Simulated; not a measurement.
# Rb2Pd: one candidate of a structure search

The task: take a trial cell of Rb2Pd to zero force and stress.

Program: an electronic-structure code. Level of theory: DFT PBE, scalar-relativistic, plane waves, PAW. These are calculated values, not measurements.

## (1) The structure to begin with

Symmetry: P6/mmm, No. 191, hexagonal system. The conventional cell has a = 3.829 Å, b = 3.829 Å, c = 8.248 Å, α = 90.00°, β = 90.00°, γ = 120.00°. Rb (site symmetry 6mm) has 1 Pd at 2.45 Å as nearest neighbours. Pd (site symmetry 6/mmm) has 2 Rb at 2.45 Å as nearest neighbours.

As a file:

```cif
data_structure
_symmetry_space_group_name_H-M 'P 1'
_symmetry_Int_Tables_number 1
_cell_length_a 3.8292
_cell_length_b 3.8292
_cell_length_c 8.2478
_cell_angle_alpha 90.000
_cell_angle_beta 90.000
_cell_angle_gamma 120.000
_cell_volume 104.73
loop_
_atom_site_label
_atom_site_type_symbol
_atom_site_fract_x
_atom_site_fract_y
_atom_site_fract_z
_atom_site_occupancy
Rb1 Rb 0.00000 0.00000 0.79724 1
Rb2 Rb 0.00000 0.00000 0.20276 1
Pd1 Pd 0.00000 0.00000 0.50000 1
```

The cell is invented: random cell by space group and Wyckoff sites (P6/mmm, No. 191). Its size is a rough estimate.

## (2) A first look at the guess

Contents of input.yaml:

```yaml
crystal:
  lattice:
    - [3.82920833, 0.0, 0.0]
    - [-1.91460416, 3.31619169, 0.0]
    - [0.0, 0.0, 8.24775582]
  atoms:
    - { symbol: Rb, position: [0.0, 0.0, 0.79724291] }
    - { symbol: Rb, position: [0.0, 0.0, 0.20275709] }
    - { symbol: Pd, position: [0.0, 0.0, 0.5] }
basis:
  ecutwfc: 420
kpoints:
  mp_grid: { grid: [6, 6, 2] }
hamiltonian:
  xc: pbe
scf:
  occupations: { method: gaussian, width: 0.1 }
  lower_state_search: "off"
output:
  forces: true
  stress: true
  eigenvalues: true
```

On the command line:

```console
$ dft run input.yaml --threads 1 --pin off --max-ram 2560MiB --backend cpu --events-out ev --progress --plain --runs-dir out
```

Output, cut to the lines that bear on the results:

```text
[...]
SCF converged after 9 iterations
Free energy (F): -13504.495350 eV
[...]
E sigma→0 (E₀):  -13504.486671 eV
Entropy (-TS):   -0.017359 eV (-5.786 meV/atom)
Fermi energy:    7.730854 eV
[...]
--- Forces (eV/Å), atoms counted from 1 ---
  atom   1  Rb     0.00000000     0.00000000     1.42388094
  atom   2  Rb     0.00000000    -0.00000000    -1.42388094
  atom   3  Pd     0.00000000     0.00000000     0.00000000
[...]
--- Stress (GPa, compression-positive) ---
        1.266877       0.000000       0.000000
       -0.000000       1.266877       0.000000
        0.000000       0.000000      19.845265
  P = ⅓ Tr σ = 7.4597 GPa (74.597 kbar)
--- Band table (eV; the first three rows and the last of 14) ---
  k-point 0: bands = ["-76.0450", "-42.1247", "-41.7378", "-41.7378", "-21.1204", "-20.9962", "-6.0914", "-4.9523", "-4.8166", "-4.8166", "-4.7494", "-4.7494", "4.2931", "5.2496", "5.3534", "5.3534", "5.6615", "5.6615", "7.5255", "7.6209", "11.0811", "12.1758"]
[...]
```

Run time: 1.6 s. Hardware: 1 thread of Intel Xeon Platinum 8488C (Sapphire Rapids), shared host; peak memory 0.36 GiB.

From the probe: pressure 7.5 GPa, largest force 1.42 eV/Å, gap on this mesh none (metal). A cheap, loose relaxation comes first.

## (3) A loose first relaxation

input.yaml, as its differences from that of step 2:

```diff
@@ -22 +22,6 @@
   eigenvalues: true
+relax:
+  adjacent_minimum: "off"
+  f_tol: 0.04
+  max_steps: 70
+  cell: { stress_tol: 0.4 }
```

On the command line:

```console
$ dft run input.yaml --threads 1 --pin off --max-ram 2560MiB --backend cpu --events-out ev --progress --plain --runs-dir out
```

Output:

```text
Warning: RAYON_NUM_THREADS=1 ignored (pool sized by the plan → 1); use --threads N
Engine: dft, x86_64-unknown-linux-gnu
Pseudopotentials: kind: paw
Pseudopotential: Rb, paw, valence charge 9, recommended cutoff 420 eV (normal), Rb.paw
Pseudopotential: Pd, paw, valence charge 18, recommended cutoff 420 eV (normal), Pd.paw
Functional definition: PBE
  parameter kappa = 0.804
  parameter beta = 0.06672455060314922
  exchange = pbe_x(kappa = kappa, mu = beta*pi^2/3)
  correlation = pbe_c(beta = beta)
Crystal: 3 atoms, lattice volume = 104.733 Å³
Basis set: ecut = 420 eV, 2043 PW (Γ), exchange–correlation on 54×54×120 points (8 copies of the dense FFT grid, shifted against one another)
Bands: 22, of which v1, the nominal top of the filled ones, is band 18 counted from 1 (17 counted from 0)
Symmetry: 24 space group operations
Space group: P6/mmm (ITA 191), of the structure as read, at distance tolerance 4.7e-5 Å
k-points: 14 of 72
Non-local potential: Rb, projectors of the file, l = 0: 3, l = 1: 2, l = 2: 2
Non-local potential: Pd, projectors of the file, l = 0: 2, l = 1: 2, l = 2: 2, l = 3: 1
PAW form: soft (Blöchl's): semilocal exchange-correlation on the pseudo side does not see the compensation charge
PAW one-centre angular grid: Rb, 110 points (default); XC on 64 Gauss nodes
PAW one-centre angular grid: Pd, 590 points (default); XC on 64 Gauss nodes
Initial density: superposition of atomic densities (neutral atoms: chi_scale 0, normalization atom), corrected by the library's trained network
Initial wavefunctions: pseudopotential atomic-orbital guess
Functional: x = pbe(κ = 0.804, μ = 0.2195149727645171), c = pbe(β = 0.06672455060314922)
SCF iter   1: F=—  HF=-13504.592057 eV  |F-HF|=—  |Δ(HF+E_count)|=         —  Δρ=1.21e-2  dr2=6.77e-1  ethr=1.77e-3  ⟨swp⟩=6.0  Hψ=1540  notcnv=0
preconditioner: auto → Kerker (q_TF=auto, 2.283 Å⁻¹)  [metal: Δε(μ)=0.070 eV  Ē_g=9.217 eV  σ=0.100 eV  W_gap=0.37  n_scr=22 (ndim 8)  ℏωp=17.8 eV  f_vac=0.000  D(μ)=2.58/eV (n_scr^D=22)]
SCF iter   2: F=—  HF=-13504.531615 eV  |F-HF|=—  |Δ(HF+E_count)|=   6.04e-2  Δρ=5.90e-3  dr2=1.97e-1  ethr=1.77e-3  ⟨swp⟩=1.9  Hψ=458  notcnv=0  defer=2
SCF iter   3: F=—  HF=-13504.513799 eV  |F-HF|=—  |Δ(HF+E_count)|=   1.78e-2  Δρ=3.14e-3  dr2=1.30e-1  ethr=5.47e-4  ⟨swp⟩=1.0  Hψ=306  notcnv=0  defer=2
SCF iter   4: F=—  HF=-13504.496152 eV  |F-HF|=—  |Δ(HF+E_count)|=   1.76e-2  Δρ=1.75e-3  dr2=8.15e-3  ethr=3.62e-4  ⟨swp⟩=2.2  Hψ=383  notcnv=0  defer=2
SCF iter   5: F=—  HF=-13504.495630 eV  |F-HF|=—  |Δ(HF+E_count)|=   5.22e-4  Δρ=4.45e-4  dr2=2.02e-3  ethr=2.27e-5  ⟨swp⟩=2.0  Hψ=401  notcnv=0  defer=2
SCF iter   6: F=—  HF=-13504.495442 eV  |F-HF|=—  |Δ(HF+E_count)|=   1.89e-4  Δρ=2.10e-4  dr2=4.93e-4  ethr=5.61e-6  ⟨swp⟩=1.0  Hψ=306  notcnv=0  defer=2
SCF iter   7: F=—  HF=-13504.495385 eV  |F-HF|=—  |Δ(HF+E_count)|=   5.64e-5  Δρ=5.37e-5  dr2=3.08e-5  ethr=1.37e-6  ⟨swp⟩=1.1  Hψ=308  notcnv=0  defer=2
SCF iter   8: F=—  HF=-13504.495350 eV  |F-HF|=—  |Δ(HF+E_count)|=   3.53e-5  Δρ=1.01e-5  dr2=1.76e-7  ethr=8.56e-8  ⟨swp⟩=1.9  Hψ=394  notcnv=0  defer=2
SCF iter   9: F=-13504.495350 eV  HF=-13504.495350 eV  |F-HF|=2.07e-9  |Δ(HF+E_count)|=   1.24e-7  Δρ=2.46e-6  dr2=1.36e-8  ethr=2.78e-10  ⟨swp⟩=7.5  Hψ=1597  notcnv=0
SCF 1 converged in 9 iterations: F = -13504.495350 eV  dr2 = 1.36e-8
relax step   1: F+E_penalty+E_count = -13504.49535016 eV  Δ(F+E_penalty+E_count) = +0.000e0 eV  max|allowed force component| = 1.424e0 eV/Å  Δτ_max = 0.0000 Å  P = +7.460 GPa  Ω = 104.733 Å³  (9 SCF iters, dr2 threshold 1.00e-7 eV, accepted)
Crystal: 3 atoms, lattice volume = 111.161 Å³
Basis set: ecut = 420 eV, 2213 PW (Γ), exchange–correlation on 54×54×120 points (8 copies of the dense FFT grid, shifted against one another)
Initial density: handed on by an earlier stage of this run
Initial wavefunctions: those handed on with the density
iter 1 solved again at ethr=2.08e-4 eV; its pass at ethr=3.10e-3 eV (dr2=7.51e-2 eV) is discarded
SCF iter   1: F=—  HF=-13505.083136 eV  |F-HF|=—  |Δ(HF+E_count)|=         —  Δρ=5.01e-3  dr2=7.56e-2  ethr=2.08e-4  ⟨swp⟩=1.0  Hψ=1928  notcnv=0
preconditioner: auto → Resta (q_TF=auto, 2.261 Å⁻¹)  ε∞=4.5  [insulator: Δε(μ)=0.239 eV  Ē_g=9.223 eV  σ=0.100 eV  W_gap=0.63  n_scr=24 (ndim 8)  ℏωp=17.3 eV  f_vac=0.000  D(μ)=3.39/eV (n_scr^D=24)  ε∞_Penn≈4.5]
SCF iter   2: F=—  HF=-13505.076634 eV  |F-HF|=—  |Δ(HF+E_count)|=   6.50e-3  Δρ=4.51e-3  dr2=2.88e-2  ethr=2.08e-4  ⟨swp⟩=2.0  Hψ=418  notcnv=0
SCF iter   3: F=—  HF=-13505.072984 eV  |F-HF|=—  |Δ(HF+E_count)|=   3.65e-3  Δρ=1.54e-3  dr2=2.57e-3  ethr=8.01e-5  ⟨swp⟩=2.0  Hψ=408  notcnv=0
SCF iter   4: F=—  HF=-13505.072535 eV  |F-HF|=—  |Δ(HF+E_count)|=   4.49e-4  Δρ=3.89e-4  dr2=1.98e-4  ethr=7.14e-6  ⟨swp⟩=2.3  Hψ=430  notcnv=0
SCF iter   5: F=—  HF=-13505.072523 eV  |F-HF|=—  |Δ(HF+E_count)|=   1.13e-5  Δρ=1.11e-4  dr2=1.51e-5  ethr=5.51e-7  ⟨swp⟩=2.2  Hψ=508  notcnv=0
SCF iter   6: F=—  HF=-13505.072532 eV  |F-HF|=—  |Δ(HF+E_count)|=   8.99e-6  Δρ=2.52e-5  dr2=4.77e-6  ethr=4.20e-8  ⟨swp⟩=2.3  Hψ=502  notcnv=0
SCF iter   7: F=-13505.072532 eV  HF=-13505.072532 eV  |F-HF|=4.05e-8  |Δ(HF+E_count)|=   1.67e-7  Δρ=4.76e-6  dr2=9.15e-8  ethr=8.33e-10  ⟨swp⟩=4.6  Hψ=1336  notcnv=0
SCF 2 converged in 7 iterations: F = -13505.072532 eV  dr2 = 9.15e-8
relax step   2: F+E_penalty+E_count = -13505.07253210 eV  Δ(F+E_penalty+E_count) = -5.772e-1 eV  max|allowed force component| = 4.524e-1 eV/Å  Δτ_max = 0.0418 Å  P = +4.363 GPa  Ω = 111.161 Å³  energy of the carried Pulay correction = -4.782e-4 eV  (7 SCF iters, dr2 threshold 3.00e-7 eV, accepted)
Crystal: 3 atoms, lattice volume = 117.662 Å³
Basis set: ecut = 420 eV, 2287 PW (Γ), exchange–correlation on 54×54×120 points (8 copies of the dense FFT grid, shifted against one another)
iter 1 solved again at ethr=1.29e-3 eV; its pass at ethr=3.10e-3 eV (dr2=4.63e-1 eV) is discarded
SCF iter   1: F=—  HF=-13505.405439 eV  |F-HF|=—  |Δ(HF+E_count)|=         —  Δρ=8.21e-3  dr2=4.67e-1  ethr=1.29e-3  ⟨swp⟩=1.0  Hψ=1804  notcnv=0
preconditioner: auto → Resta (q_TF=auto, 2.240 Å⁻¹)  ε∞=4.3  [insulator: Δε(μ)=0.218 eV  Ē_g=9.164 eV  σ=0.100 eV  W_gap=0.52  n_scr=24 (ndim 8)  ℏωp=16.8 eV  f_vac=0.000  D(μ)=2.72/eV (n_scr^D=22)  ε∞_Penn≈4.3]
SCF iter   2: F=—  HF=-13505.371600 eV  |F-HF|=—  |Δ(HF+E_count)|=   3.38e-2  Δρ=8.57e-3  dr2=1.12e-1  ethr=1.29e-3  ⟨swp⟩=2.7  Hψ=453  notcnv=0
preconditioner: auto → Kerker (q_TF=auto, 2.240 Å⁻¹)  [metal: Δε(μ)=0.050 eV  Ē_g=8.965 eV  σ=0.100 eV  W_gap=0.27  n_scr=24 (ndim 8)  ℏωp=16.8 eV  f_vac=0.000  D(μ)=1.78/eV (n_scr^D=4)]
SCF iter   3: F=—  HF=-13505.355198 eV  |F-HF|=—  |Δ(HF+E_count)|=   1.64e-2  Δρ=1.43e-3  dr2=2.91e-3  ethr=3.11e-4  ⟨swp⟩=2.0  Hψ=454  notcnv=0
SCF iter   4: F=—  HF=-13505.354804 eV  |F-HF|=—  |Δ(HF+E_count)|=   3.94e-4  Δρ=7.74e-4  dr2=6.96e-4  ethr=8.07e-6  ⟨swp⟩=1.6  Hψ=376  notcnv=0
SCF iter   5: F=—  HF=-13505.354762 eV  |F-HF|=—  |Δ(HF+E_count)|=   4.19e-5  Δρ=1.75e-4  dr2=1.73e-4  ethr=1.93e-6  ⟨swp⟩=2.4  Hψ=472  notcnv=0
SCF iter   6: F=—  HF=-13505.354730 eV  |F-HF|=—  |Δ(HF+E_count)|=   3.17e-5  Δρ=7.73e-5  dr2=4.65e-5  ethr=4.82e-7  ⟨swp⟩=1.0  Hψ=308  notcnv=0
SCF iter   7: F=—  HF=-13505.354726 eV  |F-HF|=—  |Δ(HF+E_count)|=   3.69e-6  Δρ=3.01e-5  dr2=1.23e-5  ethr=1.29e-7  ⟨swp⟩=1.2  Hψ=311  notcnv=0
SCF iter   8: F=—  HF=-13505.354725 eV  |F-HF|=—  |Δ(HF+E_count)|=   1.78e-6  Δρ=1.36e-5  dr2=2.46e-6  ethr=3.41e-8  ⟨swp⟩=1.3  Hψ=312  notcnv=0
SCF iter   9: F=-13505.354724 eV  HF=-13505.354724 eV  |F-HF|=9.51e-8  |Δ(HF+E_count)|=   4.09e-7  Δρ=3.24e-6  dr2=1.24e-7  ethr=8.33e-10  ⟨swp⟩=3.5  Hψ=1163  notcnv=0
SCF 3 converged in 9 iterations: F = -13505.354724 eV  dr2 = 1.24e-7
relax step   3: F+E_penalty+E_count = -13505.35472404 eV  Δ(F+E_penalty+E_count) = -2.822e-1 eV  max|allowed force component| = 2.294e-1 eV/Å  Δτ_max = 0.0222 Å  P = +2.786 GPa  Ω = 117.662 Å³  energy of the carried Pulay correction = -9.339e-4 eV  (9 SCF iters, dr2 threshold 3.00e-7 eV, accepted)
[... from here on, the SCF cycles and remarks between the steps are left out ...]
relax step   4: F+E_penalty+E_count = -13505.52431135 eV  Δ(F+E_penalty+E_count) = -1.696e-1 eV  max|allowed force component| = 7.087e-3 eV/Å  Δτ_max = 0.0116 Å  P = +1.386 GPa  Ω = 124.899 Å³  energy of the carried Pulay correction = -1.411e-3 eV  (7 SCF iters, dr2 threshold 3.00e-7 eV, accepted)
relax step   5: F+E_penalty+E_count = -13505.59408620 eV  Δ(F+E_penalty+E_count) = -6.977e-2 eV  max|allowed force component| = 6.358e-2 eV/Å  Δτ_max = 0.0692 Å  P = +0.474 GPa  Ω = 132.911 Å³  energy of the carried Pulay correction = -1.906e-3 eV  (8 SCF iters, dr2 threshold 3.00e-7 eV, accepted)
relax step   6: F+E_penalty+E_count = -13505.59977918 eV  Δ(F+E_penalty+E_count) = -5.693e-3 eV  max|allowed force component| = 3.833e-2 eV/Å  Δτ_max = 0.0009 Å  P = -0.083 GPa  Ω = 137.088 Å³  energy of the carried Pulay correction = -2.151e-3 eV  (9 SCF iters, dr2 threshold 3.00e-7 eV, accepted)
relax step   7: F+E_penalty+E_count = -13505.60095224 eV  Δ(F+E_penalty+E_count) = -1.173e-3 eV  max|allowed force component| = 3.118e-3 eV/Å  Δτ_max = 0.0034 Å  P = +0.023 GPa  Ω = 136.997 Å³  energy of the carried Pulay correction = -2.146e-3 eV  (6 SCF iters, dr2 threshold 3.00e-7 eV, accepted)
relax step   8: F+E_penalty+E_count = -13505.64469372 eV  Δ(F+E_penalty+E_count) = -4.374e-2 eV  max|allowed force component| = 4.650e-3 eV/Å  Δτ_max = 0.0000 Å  P = +0.567 GPa  Ω = 136.997 Å³  stress off target by 1.25e0 GPa  SCF on the basis re-selected at this cell (its energy is not comparable with the rows above)  (6 SCF iters)
relax step   9: F+E_penalty+E_count = -13505.65585921 eV  Δ(F+E_penalty+E_count) = -1.117e-2 eV  max|allowed force component| = 3.861e-3 eV/Å  Δτ_max = 0.0098 Å  P = +0.390 GPa  Ω = 142.016 Å³  energy of the carried Pulay correction = -2.696e-4 eV  (9 SCF iters, dr2 threshold 3.00e-7 eV, accepted)
relax step  10: F+E_penalty+E_count = -13505.67376744 eV  Δ(F+E_penalty+E_count) = -1.791e-2 eV  max|allowed force component| = 4.914e-2 eV/Å  Δτ_max = 0.0783 Å  P = +0.140 GPa  Ω = 149.753 Å³  energy of the carried Pulay correction = -9.893e-4 eV  (7 SCF iters, dr2 threshold 3.00e-7 eV, accepted)
relax step  11: F+E_penalty+E_count = -13505.67485517 eV  Δ(F+E_penalty+E_count) = -1.088e-3 eV  max|allowed force component| = 4.441e-3 eV/Å  Δτ_max = 0.0085 Å  P = -0.030 GPa  Ω = 153.713 Å³  energy of the carried Pulay correction = -1.377e-3 eV  (8 SCF iters, dr2 threshold 1.51e-7 eV, accepted)
Basis set: ecut = 420 eV, 2987 PW (Γ), exchange–correlation on 60×60×144 points (8 copies of the dense FFT grid, shifted against one another)
iter 1 solved again at ethr=4.89e-7 eV; its pass at ethr=3.10e-3 eV (dr2=1.76e-4 eV) is discarded
SCF iter   1: F=—  HF=-13505.674205 eV  |F-HF|=—  |Δ(HF+E_count)|=         —  Δρ=1.75e-4  dr2=1.74e-6  ethr=4.89e-7  ⟨swp⟩=3.1  Hψ=2391  notcnv=0
preconditioner: auto → Kerker (q_TF=auto, 2.142 Å⁻¹)  [metal: Δε(μ)=0.069 eV  Ē_g=8.666 eV  σ=0.100 eV  W_gap=0.36  n_scr=36 (ndim 8)  ℏωp=14.7 eV  f_vac=0.000  D(μ)=1.66/eV (n_scr^D=4)]
SCF iter   2: F=—  HF=-13505.675025 eV  |F-HF|=—  |Δ(HF+E_count)|=   8.19e-4  Δρ=8.85e-5  dr2=3.85e-7  ethr=4.83e-9  ⟨swp⟩=2.2  Hψ=487  notcnv=0
SCF iter   3: F=—  HF=-13505.675295 eV  |F-HF|=—  |Δ(HF+E_count)|=   2.70e-4  Δρ=1.51e-5  dr2=2.09e-7  ethr=1.07e-9  ⟨swp⟩=2.0  Hψ=549  notcnv=0
SCF iter   4: F=—  HF=-13505.675298 eV  |F-HF|=—  |Δ(HF+E_count)|=   3.05e-6  Δρ=4.22e-6  dr2=8.40e-9  ethr=5.80e-10  ⟨swp⟩=2.0  Hψ=381  notcnv=0
SCF iter   5: F=—  HF=-13505.675298 eV  |F-HF|=—  |Δ(HF+E_count)|=   5.01e-7  Δρ=9.57e-7  dr2=3.28e-9  ethr=5.33e-12  ⟨swp⟩=5.5  Hψ=1280  notcnv=0
SCF iter   6: F=-13505.675298 eV  HF=-13505.675298 eV  |F-HF|=2.13e-10  |Δ(HF+E_count)|=   1.30e-9  Δρ=4.26e-7  dr2=6.14e-10  ethr=5.33e-12  ⟨swp⟩=4.7  Hψ=977  notcnv=0
SCF 12 converged in 6 iterations: F = -13505.675298 eV  dr2 = 6.14e-10
relax step  12: F+E_penalty+E_count = -13505.67529828 eV  Δ(F+E_penalty+E_count) = -4.431e-4 eV  max|allowed force component| = 4.550e-3 eV/Å  Δτ_max = 0.0000 Å  P = -0.039 GPa  Ω = 153.713 Å³  stress off target by 4.42e-2 GPa  SCF on the basis re-selected at this cell (its energy is not comparable with the rows above)  (6 SCF iters)
basis re-selected at this cell: Δ(F+E_penalty+E_count) = -4.431e-4 eV, ΔP = -0.010 GPa vs the last step (what re-selecting the basis moved, of the pressure what is left beyond the Pulay correction that the steps carried, after the strain that the cell walked since its last selection, with what the two solves' SCF thresholds leave and, on support functions, any second-order correction that the steps lacked; it is no measure of the basis error at this ecutwfc). The dense FFT grid was sized anew with the basis: this SCF ran on 30×30×72 points, the steps before it on 27×27×72, so part of this shift can come from that change (see relax.cell in the input reference). This SCF's stress stands 4.42e-2 GPa from its target on what of the cell is left free (relax.cell.stress_tol is 4.00e-1 GPa) and its largest allowed force component is 4.55e-3 eV/Å (relax.f_tol is 4.00e-2 eV/Å): within both
SCF converged after 6 iterations
Free energy (F): -13505.675298 eV
Harris-Foulkes:  -13505.675298 eV  (|F-HF|=2.13e-10)
Internal energy: -13505.667032 eV  (E = F + TS)
E sigma→0 (E₀):  -13505.671165 eV
Entropy (-TS):   -0.008266 eV (-2.755 meV/atom)
Fermi energy:    4.334181 eV
--- Per-component energies (eV) ---
  E_band       = -582.755217
  E_kinetic    = 901.117979
  E_local      = -5821.157587  (includes V_loc(G=0)·N_el)
  E_nonlocal   = 567.826791
  E_hartree    = 2329.191224
  E_xc         = -426.529909
  E_vxc        = -480.773101  (∫ρ·V_xc dr)
  E_paw        = -8989.362239  (= ΣΔE_a)
  E_vpaw       = -408.150358  (= ΣTr[D̂ρ^β])
  E_aug_tail   = 0.000198  (compensation charges beyond the density's cutoff)
  E_ewald      = -2066.753490
  E_smearing   = -0.008266  (= −TS)
  E_closure    = -0.000000  (closes the sum)
  Σ components = -13505.675298   (vs F -13505.675298, Δ=0.00e0)
--- Forces (eV/Å), atoms counted from 1 ---
  atom   1  Rb     0.00000000     0.00000000    -0.00455029
  atom   2  Rb     0.00000000    -0.00000000     0.00455029
  atom   3  Pd     0.00000000     0.00000000     0.00000000
  max |Σ_I F_I| component: 4.31e-27 eV/Å
--- Stress (GPa, compression-positive) ---
       -0.044207       0.000000       0.000000
        0.000000      -0.044207       0.000000
        0.000000       0.000000      -0.029290
  P = ⅓ Tr σ = -0.0392 GPa (-0.392 kbar)
--- Band table (eV; the first three rows and the last of 14) ---
  k-point 0: bands = ["-78.3885", "-44.2902", "-44.1400", "-44.1400", "-24.3421", "-24.3383", "-8.4879", "-8.3757", "-8.2676", "-8.2676", "-8.2652", "-8.2652", "1.9070", "2.7310", "3.1847", "3.1847", "3.2612", "3.2612", "3.6953", "3.7129", "6.1399", "7.4092"]
  k-point 1: bands = ["-78.3885", "-44.2902", "-44.1400", "-44.1400", "-24.3405", "-24.3399", "-8.4421", "-8.4228", "-8.2691", "-8.2691", "-8.2638", "-8.2638", "2.1735", "2.5897", "2.9210", "3.1842", "3.1842", "3.2612", "3.2612", "4.7408", "5.6224", "7.4179"]
  k-point 2: bands = ["-78.3885", "-44.2902", "-44.1404", "-44.1401", "-24.3320", "-24.3282", "-8.4655", "-8.3971", "-8.3931", "-8.3566", "-8.2958", "-8.2932", "2.3133", "2.8252", "3.0461", "3.1668", "3.2269", "3.3449", "3.9157", "4.2830", "6.4788", "7.6039"]
  k-point 13: bands = ["-78.3885", "-44.2900", "-44.1412", "-44.1412", "-24.2948", "-24.2944", "-8.6118", "-8.6118", "-8.6027", "-8.6027", "-8.3418", "-8.3329", "2.9144", "2.9144", "3.0392", "3.2738", "3.2738", "5.9535", "5.9535", "5.9604", "6.4662", "6.4662"]
--- Relaxed structure (10 steps of the walk, 10 accepted, 2 SCFs on fresh bases) ---
  F+E_penalty+E_count = -13505.67529828 eV   max|allowed force component| = 4.550e-3 eV/Å   (the final SCF, on the basis selected at the relaxed cell)
  cell:  # Å, volume = 153.7133 Å³
    - [4.101364206080132, -3.091923264040596e-9, 0.0]
    - [-2.0506821003623816, 3.5518855941835517, 0.0]
    - [0.0, 0.0, 10.551740462592283]
  atoms:
    - { symbol: Rb, position: [7.14290462580008e-37, -5.797572919219062e-37, 0.7798794073474581] }
    - { symbol: Rb, position: [-2.4705901912473813e-37, 1.6888581990686402e-36, 0.2201205926525418] }
    - { symbol: Pd, position: [-4.672314434552698e-37, -1.1091009071467338e-36, 0.49999999999999994] }
```

Wall time 19 s (1 thread of Intel Xeon Platinum 8488C (Sapphire Rapids), shared host); peak memory 0.43 GiB.

Step by step:

```
step  E - E(step 1) (eV/cell)  largest force component (eV/Å)  pressure (GPa)  volume (Å³)
   1                   0.0000                          1.4239            7.46       104.73
   2                  -0.5772                          0.4524            4.36       111.16
   3                  -0.8594                          0.2294            2.79       117.66
   4                  -1.0290                          0.0071            1.39       124.90
   5                  -1.0987                          0.0636            0.47       132.91
   6                  -1.1044                          0.0383           -0.08       137.09
   7                  -1.1056                          0.0031            0.02       137.00
   8                  -1.1493                          0.0046            0.57       137.00
   9                  -1.1605                          0.0039            0.39       142.02
  10                  -1.1784                          0.0491            0.14       149.75
  11                  -1.1795                          0.0044           -0.03       153.71
  12                  -1.1799                          0.0046           -0.04       153.71
```

Step 1 is the start. Steps 8, 12 each repeat the geometry before them on a plane-wave basis chosen anew, so the energy can jump there without any move.

|  | before | after | change |
| --- | --- | --- | --- |
| a (Å) | 3.829 | 4.101 | +7.1 % |
| b (Å) | 3.829 | 4.101 | +7.1 % |
| c (Å) | 8.248 | 10.552 | +27.9 % |
| volume (Å³/atom) | 34.91 | 51.24 | +46.8 % |
| shortest distance (Å) | 2.452 | 2.953 | +20.5 % |
| space group (0.01 Å) | P6/mmm | P6/mmm | same |

The run keeps the 24 symmetry operations of the start, so it could not have lowered the symmetry.

(Continued in part 2 of 2.)
